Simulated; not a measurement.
# Zr2Ti3N5: a trial structure relaxed

The task: take a trial cell of Zr2Ti3N5 to zero force and stress.

Computed with an electronic-structure code (DFT PBE, scalar-relativistic, plane waves, PAW, unless a step's input says otherwise).

**1. The system as given**

The structure is tetragonal, space group I4/mmm (No. 139). Conventional cell: a = 3.309 Å, b = 3.309 Å, c = 23.395 Å, α = 90.00°, β = 90.00°, γ = 90.00°. Around Zr (site symmetry 4mm) lie 6 N at 2.34 Å. Ti (site symmetry 4/mmm) has 6 N at 2.34 Å in its first shell of neighbours. Ti (site symmetry 4mm) is surrounded by 6 N at 2.34 Å. N (site symmetry 4mm) is surrounded by 1 Zr at 2.34 Å and 5 Ti at 2.34 Å. N (site symmetry 4mm) is surrounded by 1 Ti at 2.34 Å and 5 Zr at 2.34 Å. N (site symmetry 4/mmm) is surrounded by 6 Ti at 2.34 Å.

As a file:

```xyz
10
Lattice="-1.6543 1.6543 11.6974 1.6543 -1.6543 11.6974 1.6543 1.6543 -11.6974" Properties=species:S:1:pos:R:3 pbc="T T T"
Zr    0.0000    0.0000    4.6790
Zr    0.0000    0.0000   18.7159
Ti    0.0000    0.0000    0.0000
Ti    0.0000    0.0000   14.0369
Ti    0.0000    0.0000    9.3580
N     0.0000    0.0000    2.3395
N     0.0000    0.0000   16.3764
N     0.0000    0.0000    7.0185
N     0.0000    0.0000   21.0554
N     0.0000    0.0000   11.6974
```

The start is an ordering of an alloy on its end members' structure types: elements ordered on the sites of the ZrN type, Ti/Zr on Zr (I4/mmm, No. 139).

**2. Probe: one point on a coarse mesh**

input.yaml reads:

```yaml
crystal:
  lattice:
    - [-1.6542678, 1.6542678, 11.69743978]
    - [1.6542678, -1.6542678, 11.69743978]
    - [1.6542678, 1.6542678, -11.69743978]
  atoms:
    - { symbol: Zr, position: [0.2, 0.2, 0.0] }
    - { symbol: Zr, position: [0.8, 0.8, 0.0] }
    - { symbol: Ti, position: [0.0, 0.0, 0.0], spin: 1.0 }
    - { symbol: Ti, position: [0.6, 0.6, 0.0], spin: 1.0 }
    - { symbol: Ti, position: [0.4, 0.4, 0.0], spin: 1.0 }
    - { symbol: "N", position: [0.1, 0.1, 0.0] }
    - { symbol: "N", position: [0.7, 0.7, 0.0] }
    - { symbol: "N", position: [0.3, 0.3, 0.0] }
    - { symbol: "N", position: [0.9, 0.9, 0.0] }
    - { symbol: "N", position: [0.5, 0.5, 0.0] }
basis:
  ecutwfc: 420
kpoints:
  mp_grid: { grid: [8, 8, 8] }
hamiltonian:
  xc: pbe
scf:
  occupations: { method: gaussian, width: 0.1 }
  lower_state_search: "off"
output:
  forces: true
  stress: true
  eigenvalues: true
  populations: true
magnetization:
  spin_polarized: true
```

The run is started by

```sh
$ dft run input.yaml --threads 4 --pin off --max-ram 8192MiB --backend cpu --events-out ev --progress --plain --runs-dir out
```

The program printed (excerpt; [...] marks lines left out):

```text
Warning: RAYON_NUM_THREADS=4 ignored (pool sized by the plan → 4); use --threads N
[...]
Pseudopotentials: kind: paw
Pseudopotential: Zr, paw, valence charge 12, recommended cutoff 420 eV (normal), Zr.paw
Pseudopotential: Ti, paw, valence charge 12, recommended cutoff 420 eV (normal), Ti.paw
Pseudopotential: N, paw, valence charge 5, recommended cutoff 420 eV (normal), N.paw
Functional definition: PBE
[...]
Crystal: 10 atoms, lattice volume = 128.045 Å³
Basis set: ecut = 420 eV, 2515 PW (Γ), FFT grids on a1+a3, a2+a3, a3, exchange–correlation on 48×48×160 points (8 copies of the dense FFT grid, shifted against one another)
Bands: 54, of which v1, the nominal top of the filled ones, is band 43 counted from 1 (42 counted from 0)
Symmetry: 16 space group operations
Space group: I4/mmm (ITA 139), of the structure as read, at distance tolerance 5.0e-5 Å
[...]
WARN: the starting moments were not kept: the SCF closed with an absolute magnetisation of 2.3e-5 μB, where they sum to 3 μB in size (3 sites). That is at most 0.1 of that sum. Measured as dr2_m measures the in/out step, that magnetisation stands 9.3e-11 eV from none, at or under the [...]
  atom   5  Ti     0.00000000     0.00000000     0.57767684
  atom   6  N     -0.00000000     0.00000000    -0.37135491
  atom   7  N     -0.00000000     0.00000000    -0.35444313
  atom   8  N      0.00000000     0.00000000     0.35444313
[...]
--- Stress (GPa, compression-positive) ---
      -30.560998      -0.000000       0.000000
       -0.000000     -30.560998       0.000000
        0.000000      -0.000000     -31.163226
  P = ⅓ Tr σ = -30.7617 GPa (-307.617 kbar)
--- Band table (eV; the first three rows and the last of 118) ---
[...]
--- Löwdin populations: 10 sites ---
  site symbol       q [e]    m [muB]
     0     Zr     11.1780     0.0000
     1     Zr     11.1780     0.0000
     2     Ti     11.0212    -0.0000
     3     Ti     11.0378     0.0000
     4     Ti     11.0378     0.0000
     5      N      5.8695     0.0000
     6      N      5.7746     0.0000
     7      N      5.7746     0.0000
     8      N      5.8695     0.0000
     9      N      5.8930     0.0000
  spilling = 0.004308 (of n_electrons = 85.000000)
```

Wall time 21 s (4 threads of Intel Xeon 6975P-C (Granite Rapids), shared host); peak memory 0.94 GiB.

Per atom:

```
atom  Löwdin electrons
 Zr1             11.18
 Zr2             11.18
 Ti3             11.02
 Ti4             11.04
 Ti5             11.04
  N6              5.87
  N7              5.77
  N8              5.77
  N9              5.87
 N10              5.89
```

The Löwdin counts miss 0.37 of the 85 electrons, which the atomic orbitals do not span, so they are no charges.

The probe gives pressure -30.8 GPa, largest force 0.91 eV/Å, gap on this mesh none (metal). A cheap, loose relaxation comes first.

(Part 1 of 3 ends here.)
